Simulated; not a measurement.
**Nb3Ga2: one candidate structure**

Aim: relax Nb3Ga2 from this start, Mg3P2 type (Pn-3m, No. 224), and see where it ends.

Program: an electronic-structure code. Level of theory: DFT PBE, scalar-relativistic, plane waves, PAW. These are calculated values, not measurements.

1 further run of the same task is left out (it didn't finish).

## (1) The structure to begin with

The structure is cubic, space group Pn-3m (No. 224). Conventional cell: a = 5.644 Å, b = 5.644 Å, c = 5.644 Å, α = 90.00°, β = 90.00°, γ = 90.00°. Nb (site symmetry -42m) has 4 Ga at 2.44 Å as nearest neighbours. Ga (site symmetry -3m) is surrounded by 6 Nb at 2.44 Å.

As a file:

```cif
data_structure
_symmetry_space_group_name_H-M 'Pn-3m:1'
_symmetry_Int_Tables_number 224
_cell_length_a 5.6442
_cell_length_b 5.6442
_cell_length_c 5.6442
_cell_angle_alpha 90.000
_cell_angle_beta 90.000
_cell_angle_gamma 90.000
_cell_volume 179.81
loop_
_atom_site_label
_atom_site_type_symbol
_atom_site_symmetry_multiplicity
_atom_site_Wyckoff_symbol
_atom_site_fract_x
_atom_site_fract_y
_atom_site_fract_z
_atom_site_occupancy
Nb1 Nb 6 d 0.00000 0.50000 0.50000 1
Ga1 Ga 4 b 0.25000 0.25000 0.25000 1
```

This is candidate A: Mg3P2 type (Pn-3m, No. 224).

## (2) Quick check of gap, pressure and forces (candidate A)

input.yaml reads:

```yaml
crystal:
  lattice:
    - [5.6441795799, 0.0, 0.0]
    - [0.0, 5.6441795799, 0.0]
    - [0.0, 0.0, 5.6441795799]
  atoms:
    - { symbol: Nb, position: [0.0, 0.5, 0.5] }
    - { symbol: Nb, position: [0.0, 0.5, 0.0] }
    - { symbol: Nb, position: [0.5, 0.0, 0.5] }
    - { symbol: Nb, position: [0.0, 0.0, 0.5] }
    - { symbol: Nb, position: [0.5, 0.0, 0.0] }
    - { symbol: Nb, position: [0.5, 0.5, 0.0] }
    - { symbol: Ga, position: [0.25, 0.25, 0.25] }
    - { symbol: Ga, position: [0.25, 0.75, 0.75] }
    - { symbol: Ga, position: [0.75, 0.75, 0.25] }
    - { symbol: Ga, position: [0.75, 0.25, 0.75] }
basis:
  ecutwfc: 420
kpoints:
  mp_grid: { grid: [4, 4, 4] }
hamiltonian:
  xc: pbe
scf:
  occupations: { method: gaussian, width: 0.1 }
  lower_state_search: "off"
output:
  forces: true
  stress: true
  eigenvalues: true
```

The run is started by

```bash
$ dft run input.yaml --threads 1 --pin off --max-ram 2560MiB --backend cpu --events-out ev --progress --plain --runs-dir out
```

What it wrote, cut to the lines that bear on the results:

```text
Warning: RAYON_NUM_THREADS=1 ignored (pool sized by the plan → 1); use --threads N
[...]
Pseudopotentials: kind: paw
Pseudopotential: Nb, paw, valence charge 13, recommended cutoff 420 eV (normal), Nb.paw
Pseudopotential: Ga, paw, valence charge 13, recommended cutoff 420 eV (normal), Ga.paw
Functional definition: PBE
[...]
Crystal: 10 atoms, lattice volume = 179.805 Å³
Basis set: ecut = 420 eV, 3431 PW (Γ), exchange–correlation on 80×80×80 points (8 copies of the dense FFT grid, shifted against one another)
Bands: 78, of which v1, the nominal top of the filled ones, is band 65 counted from 1 (64 counted from 0)
Symmetry: 48 space group operations
Space group: Pn-3m (ITA 224), of the structure as read, at distance tolerance 5.6e-5 Å
[...]
Entropy (-TS):   -0.042105 eV (-4.210 meV/atom)
Fermi energy:    14.545142 eV
[...]
--- Forces (eV/Å), atoms counted from 1 ---
  atom   1  Nb     0.00000000     0.00000000    -0.00000000
  atom   2  Nb     0.00000000    -0.00000000    -0.00000000
  atom   3  Nb     0.00000000    -0.00000000     0.00000000
  atom   4  Nb    -0.00000000     0.00000000    -0.00000000
  atom   5  Nb     0.00000000     0.00000000     0.00000000
  atom   6  Nb    -0.00000000     0.00000000    -0.00000000
  atom   7  Ga     0.00000000     0.00000000     0.00000000
  atom   8  Ga     0.00000000    -0.00000000     0.00000000
[...]
--- Stress (GPa, compression-positive) ---
       35.260736      -0.000000      -0.000000
       -0.000000      35.260736       0.000000
        0.000000       0.000000      35.260736
  P = ⅓ Tr σ = 35.2607 GPa (352.607 kbar)
--- Band table (eV; the first three rows and the last of 10) ---
[...]
```

Wall time 9.7 s (1 thread of Arm Neoverse V1, shared host); peak memory 0.46 GiB.

From the probe: pressure 35.3 GPa, largest force 0.00 eV/Å, gap on this mesh none (metal). With stress or forces this large, a rough relaxation on a coarse mesh goes ahead of the careful one.

[end of part 1 of 3]
